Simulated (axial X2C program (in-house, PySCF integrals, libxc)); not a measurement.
**DbS⁺: bond curves with and without spin–orbit coupling**

Aim: find the lowest determinant of DbS⁺, scan the bond at several levels and fit the constants, once spin-free and once with spin–orbit coupling.

Computed with an in-house X2C program for linear molecules on PySCF integrals. Level: all-electron X2C, Db dyall-cv3z, S dyall-av3z.

All values are calculated.

### Step 1. Set-up

task.json

```json
{
 "zs": [
  105,
  16
 ],
 "q": 1,
 "bas": [
  "dyall-cv3z",
  "dyall-av3z"
 ],
 "levels": [
  "PBE0",
  "HF",
  "LDA"
 ],
 "cc": true,
 "r0": 2.3,
 "thr": -1.0,
 "nmax": 90,
 "npts": 10,
 "nst": 2,
 "ntry": 6
}
```

Keys: zs atomic numbers; q charge; bas basis sets; levels methods (HF also brings MP2); cc coupled cluster on or off; r0 starting distance in Å; thr threshold in hartree for freezing inner shells (an s shell follows its p shell); nmax most natural virtual spinors; npts points asked for on the curve; nst determinants followed; ntry starts of the search.

Command:

```console
$ python so2c.py task.json out
```

Spin-free means the one-electron spin-free X2C Hamiltonian; two-component (2c) means X2C with spin–orbit coupling and atomic mean-field two-electron Coulomb and Gaunt terms. Basis: Db dyall-cv3z contracted to [15s16p12d9f4g], S dyall-av3z contracted to [9s8p3d2f]; Gaussian nuclei, density fitting. Masses: Db 268.000 u, S 31.972 u.

Notation: σ, π±, δ± give the projection m of an orbital's angular momentum (0, ±1, ±2), α and β its spin, Λ and M_S the sums; ω is the projection of a spinor's total angular momentum and Ω the sum. Logs are in hartree.

The results follow Hamiltonian by Hamiltonian and level by level.

### Step 2. Which state to follow

PBE0 moves the distance from 2.300 Å to 2.126 Å and compares determinants there.

Spin-free determinants:

| ΔE (eV) | state | open shells |
| --- | --- | --- |
| 0.00 | M_S = 0, Λ = 0 | closed shell |
| 0.63 | M_S = 1, Λ = 2 | beyond closed shells: σα, δ+α |
| 1.49 | M_S = 0, Λ = 2 | beyond closed shells: σα, δ+β |
| 2.34 | M_S = 1, Λ = 1 | beyond closed shells: σα, π+α |
| 2.60 | M_S = 0, Λ = 1 | beyond closed shells: σα, π+β |
| 3.07 | M_S = 1, Λ = 1 | beyond closed shells: π+α, π-α, π-β, δ+α |
| 3.07 | M_S = 1, Λ = 3 | beyond closed shells: π+α, π+β, π-α, δ+α |

Two-component determinants:

| ΔE (eV) | state | open shells |
| --- | --- | --- |
| 0.00 | Ω = 0 | closed shell |
| 0.15 | Ω = 1 | excess of +ω over −ω: ω = -1/2, ω = 3/2 |
| 0.96 | Ω = 2 | excess of +ω over −ω: ω = 1/2, ω = 3/2 |
| 1.11 | Ω = 3 | excess of +ω over −ω: ω = 1/2, ω = 5/2 |
| 1.99 | Ω = 2 | excess of +ω over −ω: ω = -1/2, ω = 5/2 |
| 2.07 | Ω = 1 | excess of +ω over −ω: 2 × ω = 1/2 |
| 2.33 | Ω = 0 | closed shell |

### Step 3. PBE0, spin-free

State followed: M_S = 0, Λ = 0 (closed shell). The scan is laid around 2.126 Å, a first estimate of the minimum, and this SCF restarts from the orbitals of the search.

Output at 2.126 Å:

```text
spin-free X2C-1e  PBE0
basis functions 284  fitting functions 1271  grid points 5078
iter        total energy     max residual
   1     -39920.781047326     2.58e-05
   2     -39920.781047286     4.80e-05
   3     -39920.781047328     1.58e-05
   4     -39920.781047334     4.43e-07
   5     -39920.781047334     2.98e-07
converged
one-electron -54726.01537169  Coulomb 15041.01981592  exact exchange -160.42771280  xc functional -493.52227282  nuclear repulsion 418.16449405
```

Along the bond, energies from the lowest point:

```tsv
R (Å)	E (eV)	μ (D)	HOMO (eV)	LUMO (eV)	iterations
1.850	2.0965	-1.27	-12.82	-8.98	12
1.935	0.8701	-1.53	-12.85	-9.06	12
1.998	0.3440	-1.71	-12.89	-9.13	12
2.062	0.0726	-1.88	-12.92	-9.21	12
2.126	0.0000	-2.03	-12.96	-9.29	5
2.200	0.1051	-2.20	-13.00	-9.38	12
2.275	0.3595	-2.35	-13.03	-9.47	12
2.370	0.8352	-2.52	-13.05	-9.58	13
2.487	1.5495	-2.68	-13.05	-9.70	13
```

Dipoles are positive if S is the positive end and refer to the centre of mass.

Outer orbitals at the reference distance:

```csv
symmetry,occupied,ε (eV),atomic character
φ-α,yes,-35.06,100% Db f
φ+α,yes,-35.06,100% Db f
δ+α,yes,-34.80,100% Db f
δ-α,yes,-34.80,100% Db f
π-α,yes,-34.62,100% Db f
π+α,yes,-34.62,100% Db f
σα,yes,-34.61,100% Db f
σα,yes,-24.90,"64% S s, 13% Db d, 8% Db p"
σα,yes,-15.39,"63% S p, 17% Db s, 10% Db d"
π+α,yes,-14.32,"56% S p, 32% Db d, 4% Db f"
π-α,yes,-14.32,"56% S p, 32% Db d, 4% Db f"
σα,yes,-12.96,"41% Db s, 39% Db d, 9% S p"
δ-α,no,-9.29,96% Db d
δ+α,no,-9.29,96% Db d
π-α,no,-8.20,"55% Db d, 18% S p, 16% Db p"
π+α,no,-8.20,"55% Db d, 18% S p, 16% Db p"
```

PBE0 fields in the half plane through the axis: z from -2.4 to 4.5 Å across, distance from the axis 0.15 to 2.25 Å upwards; Db lies at z = 0 and S at z = 2.126 Å; the ELF is damped to zero where the density is low.

log10 density (e/bohr³). Ten even steps from '0' (-5.09 ) to '9' (2.15 ):
```
011222333332222222211000
112233333333333332221100
122333444444444333322110
122334444444444444332211
223344555555555554443221
223345566655555555543321
223445677765556665544321
223456789876567876554322
```

ELF. Ten even steps from ' ' (0.00 ) to '@' (0.92 ):
```
        ::++****++--..                          
      ::++######**==::....::::::::....          
    ..--++********==--::--==++++====--::        
    ..::::----==----::--++**########**==::      
    ........::::--::..--**%%%%%%@@@@%%##==..    
    ......::--==++==::::##%%%%##%%@@@@%%**--    
    ....::==++++++++==--##%%......%%@@@@##==..  
    ....--**++**##**++--##++==####--@@@@%%++..  
```

Re = 2.122 Å, ωe = 601 cm⁻¹, ωexe = 1.16 cm⁻¹, Be = 0.1311 cm⁻¹, De = 5.70 eV, μ = -2.02 D.

### Step 4. HF, spin-free

The SCF at the reference distance of 2.126 Å:

```text
spin-free X2C-1e  HF
basis functions 284  fitting functions 1271  grid points 5078
iter        total energy     max residual
   1     -39908.541912914     2.20e+00
   2     -39908.596182248     1.22e-02
   3     -39908.597044414     5.89e-03
   4     -39908.598004151     3.71e-03
   5     -39908.598293639     9.06e-04
   6     -39908.598309820     3.07e-04
   7     -39908.598314240     1.34e-04
   8     -39908.598314715     5.96e-05
   9     -39908.598314822     2.41e-05
  10     -39908.598314852     7.37e-06
  11     -39908.598314860     2.16e-06
  12     -39908.598314861     8.83e-07
converged
one-electron -54723.98182356  Coulomb 15039.07976772  exact exchange -641.86075307  xc functional 0.00000000  nuclear repulsion 418.16449405
```

Re = 2.112 Å, ωe = 638 cm⁻¹, ωexe = 1 cm⁻¹, Be = 0.1323 cm⁻¹, De = 2.52 eV, μ = -3.31 D.

### Step 5. LDA, spin-free

The SCF at the reference distance of 2.126 Å:

```text
spin-free X2C-1e  LDA
basis functions 284  fitting functions 1271  grid points 5078
iter        total energy     max residual
   1     -39898.386765337     4.47e+00
   2     -39898.405340880     4.90e-02
   3     -39898.237211739     8.27e-02
   4     -39898.405163116     2.36e-02
   5     -39898.417932391     3.31e-03
   6     -39898.418104652     3.04e-03
   7     -39898.418321371     4.30e-04
   8     -39898.418323836     1.27e-04
   9     -39898.418324132     1.15e-05
  10     -39898.418324132     1.12e-05
converged
one-electron -54723.90591677  Coulomb 15038.62171372  exact exchange 0.00000000  xc functional -631.29861513  nuclear repulsion 418.16449405
```

Re = 2.122 Å, ωe = 585 cm⁻¹, ωexe = 1.26 cm⁻¹, Be = 0.1311 cm⁻¹, De = 7.34 eV, μ = -1.34 D.

### Step 6. MP2 and beyond, spin-free

Correlated methods: 10 electrons correlated (frozen shells, counted by type: Db 6 s, 5 p, 3 d, 2 f; S 2 s, 1 p), 344 virtual spinors in MP2, 90 natural virtuals in coupled cluster.

Output of the correlated part at 2.126 Å:

```text
correlated 10  virtual 344  natural virtual 90  E(MP2) -0.288788401  MP2 remainder -0.012208961
iter   CCSD correlation   residual
   1     -0.269193626   2.16e-01
   2     -0.281561407   1.18e-01
   3     -0.286415336   4.84e-02
   4     -0.286895498   2.03e-02
   5     -0.287080726   9.52e-03
   6     -0.287082629   3.05e-03
   7     -0.287087975   1.11e-03
   8     -0.287099368   4.52e-04
   9     -0.287094151   1.89e-04
  10     -0.287096006   7.22e-05
  11     -0.287094246   3.09e-05
  12     -0.287094260   1.25e-05
(T) -0.021559052  T1 0.0382  D1 0.0538  max T2 0.138
```

T1 in the output is the amplitude norm over the root of the electron number; divide by √2 for the Lee–Taylor value.

MP2: Re = 2.153 Å, ωe = 563 cm⁻¹, Be = 0.1273 cm⁻¹, De = 5.79 eV.

CCSD: Re = 2.139 Å, ωe = 595 cm⁻¹, ωexe = 1.12 cm⁻¹, Be = 0.129 cm⁻¹, De = 5.15 eV. T1 at Re = 0.028 (Lee–Taylor, the printed value over √2).

CCSD(T): Re = 2.156 Å, ωe = 564 cm⁻¹, ωexe = 1.32 cm⁻¹, Be = 0.127 cm⁻¹, De = 5.55 eV. T1 at Re = 0.028 (Lee–Taylor, the printed value over √2).

### Step 7. A higher determinant, spin-free

State: M_S = 1, Λ = 2 (beyond closed shells: σα, δ+α).

Output at the reference distance:

```text
spin-free X2C-1e  PBE0
basis functions 284  fitting functions 1271  grid points 5078
iter        total energy     max residual
   1     -39920.757924172     7.92e-06
   2     -39920.757924174     1.20e-05
converged
one-electron -54729.96569249  Coulomb 15045.09446047  exact exchange -160.45961669  xc functional -493.59156951  nuclear repulsion 418.16449405
```

```tsv
R (Å)	E above the lowest PBE0 point (eV)
1.850	2.889
1.935	1.618
1.998	1.054
2.062	0.743
2.126	0.629
2.200	0.685
2.275	0.890
2.370	1.298
2.487	1.919
```

Re = 2.140 Å, ωe = 577 cm⁻¹, ωexe = 1.27 cm⁻¹, Be = 0.1289 cm⁻¹, μ = -2.72 D. Te = 0.63 eV.

### Step 8. The spin-free curves together

Energy (eV) of the followed determinant, spin-free, from each level's lowest point:

```tsv
R (Å)	PBE0	HF	MP2	CCSD	CCSD(T)	LDA
1.850	2.097	2.124	2.438	n/a	n/a	2.011
1.935	0.870	0.858	1.098	1.038	1.127	0.831
1.998	0.344	0.321	0.492	0.446	0.510	0.328
2.062	0.073	0.054	0.146	0.119	0.153	0.069
2.126	0.000	0.000	0.000	0.000	0.000	0.000
2.200	0.105	0.144	0.021	0.061	0.015	0.099
2.275	0.359	0.453	0.193	0.280	0.183	0.338
2.370	0.835	1.020	0.561	0.723	0.549	0.781
2.487	1.549	1.868	1.156	n/a	n/a	1.441
```

### Step 9. PBE0, 2c

State followed: Ω = 0 (closed shell). The scan is laid around 2.126 Å, a first estimate of the minimum, and this SCF restarts from the orbitals of the search.

The SCF at the reference distance of 2.126 Å:

```text
two-component X2C + atomic mean field  PBE0
basis functions 284  fitting functions 1271  grid points 5078
iter        total energy     max residual
   1     -40042.114349664     1.01e-05
   2     -40042.114349674     1.88e-05
   3     -40042.114349678     4.20e-06
   4     -40042.114349679     5.26e-06
converged
one-electron -54811.47116501  Coulomb 15056.64205675  exact exchange -160.83971063  xc functional -495.31240865  nuclear repulsion 418.16449405  atomic mean-field constant -49.29761619
```

Along the bond, energies from the lowest point:

```tsv
R (Å)	E (eV)	μ (D)	HOMO (eV)	LUMO (eV)	iterations
1.850	2.0319	-1.23	-12.84	-9.49	13
1.935	0.8323	-1.48	-12.87	-9.57	13
1.998	0.3224	-1.66	-12.90	-9.65	13
2.062	0.0637	-1.82	-12.93	-9.74	13
2.126	0.0000	-1.97	-12.95	-9.82	4
2.200	0.1106	-2.13	-12.97	-9.92	13
2.275	0.3652	-2.27	-12.98	-10.01	13
2.370	0.8330	-2.41	-12.97	-10.12	14
2.487	1.5243	-2.53	-12.90	-10.24	15
```

Dipoles are positive if S is the positive end and refer to the centre of mass.

Outer spinors at the reference distance:

| ω | occupied | ε (eV) | atomic character | λ mixture |
| --- | --- | --- | --- | --- |
| 7/2 | yes | -33.52 | 100% Db f | 100% φ |
| 5/2 | yes | -33.29 | 100% Db f | 87% δ, 13% φ |
| 3/2 | yes | -33.13 | 100% Db f | 73% π, 27% δ |
| 1/2 | yes | -33.08 | 100% Db f | 57% σ, 43% π |
| 1/2 | yes | -24.91 | 64% S s, 13% Db d, 9% Db p | 99% σ, 1% π |
| 1/2 | yes | -15.46 | 63% S p, 15% Db s, 11% Db d | 98% σ, 2% π |
| 1/2 | yes | -14.50 | 53% S p, 32% Db d, 4% Db f | 95% π, 5% σ |
| 3/2 | yes | -14.25 | 56% S p, 33% Db d, 4% Db f | 99% π, 1% δ |
| 1/2 | yes | -12.95 | 39% Db s, 38% Db d, 12% S p | 96% σ, 4% π |
| 3/2 | no | -9.82 | 93% Db d, 3% S p | 94% δ, 6% π |
| 5/2 | no | -8.83 | 96% Db d, 2% S d | 100% δ |
| 1/2 | no | -8.82 | 46% Db d, 32% Db p, 15% S p | 80% π, 20% σ |
| 3/2 | no | -7.85 | 58% Db d, 17% S p, 13% Db p | 95% π, 5% δ |

PBE0 fields in the half plane through the axis: z from -2.4 to 4.5 Å across, distance from the axis 0.15 to 2.25 Å upwards; Db lies at z = 0 and S at z = 2.126 Å; the ELF is damped to zero where the density is low.

log10 density (e/bohr³). Ten even steps from '0' (-5.09 ) to '9' (2.14 ):
```
011222333332222222211000
112233333333333332221100
122333444444444333322110
122334444444444444332211
223344555555555554443221
223345566655555555543321
223445677765556665544321
223456789876667876554322
```

ELF. Ten even steps from ' ' (0.00 ) to '@' (0.92 ):
```
        ::++****++--..                          
      ::++######**==::....::::::::....          
    ..--==++******==--::--==++++====--::        
    ..::::----====--::--++**########**==::      
    ........::::--::::--**%%%%%%@@@@%%##==..    
    ......::--==++==::--##%%%%##%%@@@@%%**--    
    ....::==++++++++==--##%%......%%@@@@##==..  
    ....--++++**##**++--##++==####--@@@@%%++..  
```

Re = 2.119 Å, ωe = 598 cm⁻¹, ωexe = 1.25 cm⁻¹, Be = 0.1315 cm⁻¹, De = 4.94 eV, μ = -1.95 D.

### Step 10. HF, 2c

Output at 2.126 Å:

```text
two-component X2C + atomic mean field  HF
basis functions 284  fitting functions 1271  grid points 5078
iter        total energy     max residual
   1     -40029.321072913     2.24e+00
   2     -40029.376725330     1.51e-02
   3     -40029.377797562     5.98e-03
   4     -40029.378797287     3.91e-03
   5     -40029.379159520     9.42e-04
   6     -40029.379200620     4.88e-04
   7     -40029.379232923     2.66e-04
   8     -40029.379242594     2.01e-04
   9     -40029.379250905     1.08e-04
  10     -40029.379253651     4.59e-05
  11     -40029.379254374     2.24e-05
  12     -40029.379254568     6.04e-06
  13     -40029.379254581     2.84e-06
  14     -40029.379254582     1.40e-06
converged
one-electron -54809.13637352  Coulomb 15054.38842872  exact exchange -643.49818764  xc functional 0.00000000  nuclear repulsion 418.16449405  atomic mean-field constant -49.29761619
```

Re = 2.108 Å, ωe = 638 cm⁻¹, ωexe = 1.03 cm⁻¹, Be = 0.1328 cm⁻¹, De = 1.93 eV, μ = -3.22 D.

### Step 11. LDA, 2c

Output at 2.126 Å:

```text
two-component X2C + atomic mean field  LDA
basis functions 284  fitting functions 1271  grid points 5078
iter        total energy     max residual
   1     -40019.882362221     4.41e+00
   2     -40019.897717391     4.83e-02
   3     -40019.695232405     8.95e-02
   4     -40019.903604225     2.02e-02
   5     -40019.913155460     3.11e-03
   6     -40019.913213820     3.52e-03
   7     -40019.913512938     4.34e-04
   8     -40019.913516365     1.58e-04
   9     -40019.913516754     1.03e-05
  10     -40019.913516754     1.33e-05
converged
one-electron -54809.41480990  Coulomb 15054.29984699  exact exchange 0.00000000  xc functional -633.66543170  nuclear repulsion 418.16449405  atomic mean-field constant -49.29761619
```

Re = 2.120 Å, ωe = 579 cm⁻¹, ωexe = 1.36 cm⁻¹, Be = 0.1313 cm⁻¹, De = 6.37 eV, μ = -1.25 D.

### Step 12. Correlated methods, 2c

Correlated methods: 10 electrons correlated (frozen shells, counted by type: Db 6 s, 5 p, 3 d, 2 f; S 2 s, 1 p), 344 virtual spinors in MP2, 90 natural virtuals in coupled cluster.

Output of the correlated part at 2.126 Å:

```text
correlated 10  virtual 344  natural virtual 90  E(MP2) -0.286365686  MP2 remainder -0.012608709
iter   CCSD correlation   residual
   1     -0.268048827   2.10e-01
   2     -0.279955183   1.12e-01
   3     -0.284758026   4.71e-02
   4     -0.285138866   1.88e-02
   5     -0.285283444   8.88e-03
   6     -0.285292719   3.30e-03
   7     -0.285299130   1.47e-03
   8     -0.285315711   6.85e-04
   9     -0.285308427   3.44e-04
  10     -0.285312091   1.49e-04
  11     -0.285308861   6.91e-05
  12     -0.285308985   3.00e-05
  13     -0.285308937   1.39e-05
  14     -0.285308868   7.07e-06
  15     -0.285308875   3.45e-06
(T) -0.021114216  T1 0.0384  D1 0.0557  max T2 0.119
```

MP2: Re = 2.147 Å, ωe = 567 cm⁻¹, Be = 0.128 cm⁻¹, De = 5.05 eV.

CCSD: Re = 2.135 Å, ωe = 594 cm⁻¹, ωexe = 1.19 cm⁻¹, Be = 0.1294 cm⁻¹, De = 4.40 eV. T1 at Re = 0.028 (Lee–Taylor, the printed value over √2).

CCSD(T): Re = 2.151 Å, ωe = 564 cm⁻¹, ωexe = 1.34 cm⁻¹, Be = 0.1275 cm⁻¹, De = 4.78 eV. T1 at Re = 0.028 (Lee–Taylor, the printed value over √2).

### Step 13. A higher determinant, 2c

State: Ω = 1 (excess of +ω over −ω: ω = -1/2, ω = 3/2).

Output at the reference distance:

```text
two-component X2C + atomic mean field  PBE0
basis functions 284  fitting functions 1271  grid points 5078
iter        total energy     max residual
   1     -40042.108801411     6.14e-06
   2     -40042.108801415     6.27e-06
   3     -40042.108801417     5.33e-06
converged
one-electron -54815.88438733  Coulomb 15061.16685967  exact exchange -160.87148955  xc functional -495.38666206  nuclear repulsion 418.16449405  atomic mean-field constant -49.29761619
```

```tsv
R (Å)	E above the lowest PBE0 point (eV)
1.850	2.359
1.935	1.109
1.998	0.559
2.062	0.258
2.126	0.151
2.200	0.212
2.275	0.416
2.370	0.819
2.487	1.425
```

Re = 2.137 Å, ωe = 574 cm⁻¹, ωexe = 1.32 cm⁻¹, Be = 0.1292 cm⁻¹, μ = -2.72 D. Te = 0.15 eV.

### Step 14. The 2c curves together

Energy (eV) of the followed determinant, 2c, from each level's lowest point:

```tsv
R (Å)	PBE0	HF	MP2	CCSD	CCSD(T)	LDA
1.850	2.032	2.049	2.365	n/a	n/a	1.953
1.935	0.832	0.811	1.051	0.997	1.083	0.799
1.998	0.322	0.292	0.463	0.421	0.483	0.311
2.062	0.064	0.041	0.132	0.108	0.141	0.063
2.126	0.000	0.000	0.000	0.000	0.000	0.000
2.200	0.111	0.155	0.035	0.070	0.026	0.101
2.275	0.365	0.471	0.219	0.296	0.201	0.335
2.370	0.833	1.036	0.610	0.739	0.572	0.765
2.487	1.524	1.858	1.300	n/a	n/a	1.393
```

The whole job took 4.8 min on 1 thread of Arm Neoverse V1, shared host.

### Step 15. Constants

Lowest determinant that the search found at its distance, spin-free: M_S = 0, Λ = 0 (closed shell).

Lowest determinant that the search found at its distance, 2c: Ω = 0 (closed shell).

```
Hamiltonian    level  Re (Å)  ωe (cm⁻¹)  De (eV)  μ (D)
  spin-free     PBE0   2.122        601     5.70  -2.02
  spin-free       HF   2.112        638     2.52  -3.31
  spin-free      MP2   2.153        563     5.79    n/a
  spin-free     CCSD   2.139        595     5.15    n/a
  spin-free  CCSD(T)   2.156        564     5.55    n/a
  spin-free      LDA   2.122        585     7.34  -1.34
         2c     PBE0   2.119        598     4.94  -1.95
         2c       HF   2.108        638     1.93  -3.22
         2c      MP2   2.147        567     5.05    n/a
         2c     CCSD   2.135        594     4.40    n/a
         2c  CCSD(T)   2.151        564     4.78    n/a
         2c      LDA   2.120        579     6.37  -1.25
```

Dipoles are positive if S is the positive end and refer to the centre of mass.

Time per point (s) on 1 thread of Arm Neoverse V1, shared host (2c runs; CCSD comes with the CCSD(T) run); the times are rough: PBE0 1.2, HF 1.2, MP2 1.6, CCSD(T) 5.3, LDA 0.38.

**Reading.** At CCSD(T), going from spin-free to two-component changes Re by -5 mÅ, ωe by 0.0 %, which is small (part of it comes from the scalar share of the two-electron terms). De moves by -0.77 eV; both De rest on single-determinant atoms, which can miss part of an open shell's spin–orbit lowering.

De refers to Db+ + S, each in the lowest determinant found, which need not be this curve's own limit. The state is a single determinant with fixed occupations, the lowest that a limited PBE0 search found. Closed shells are restricted here (equal orbitals for both partners), which fails at long range if the bond breaks into open shells. Dissociation energies refer to the lowest single-determinant-based atoms at the same level and basis. Coupled cluster ran in a truncated set of natural virtual spinors; the MP2 energy of the rest was added. With the outer-core shells frozen, correlated bond lengths of heavy atoms tend to come out a few hundredths of an ångström too long. T1 at Re is 0.028 (Lee–Taylor), above the customary mark of 0.02.
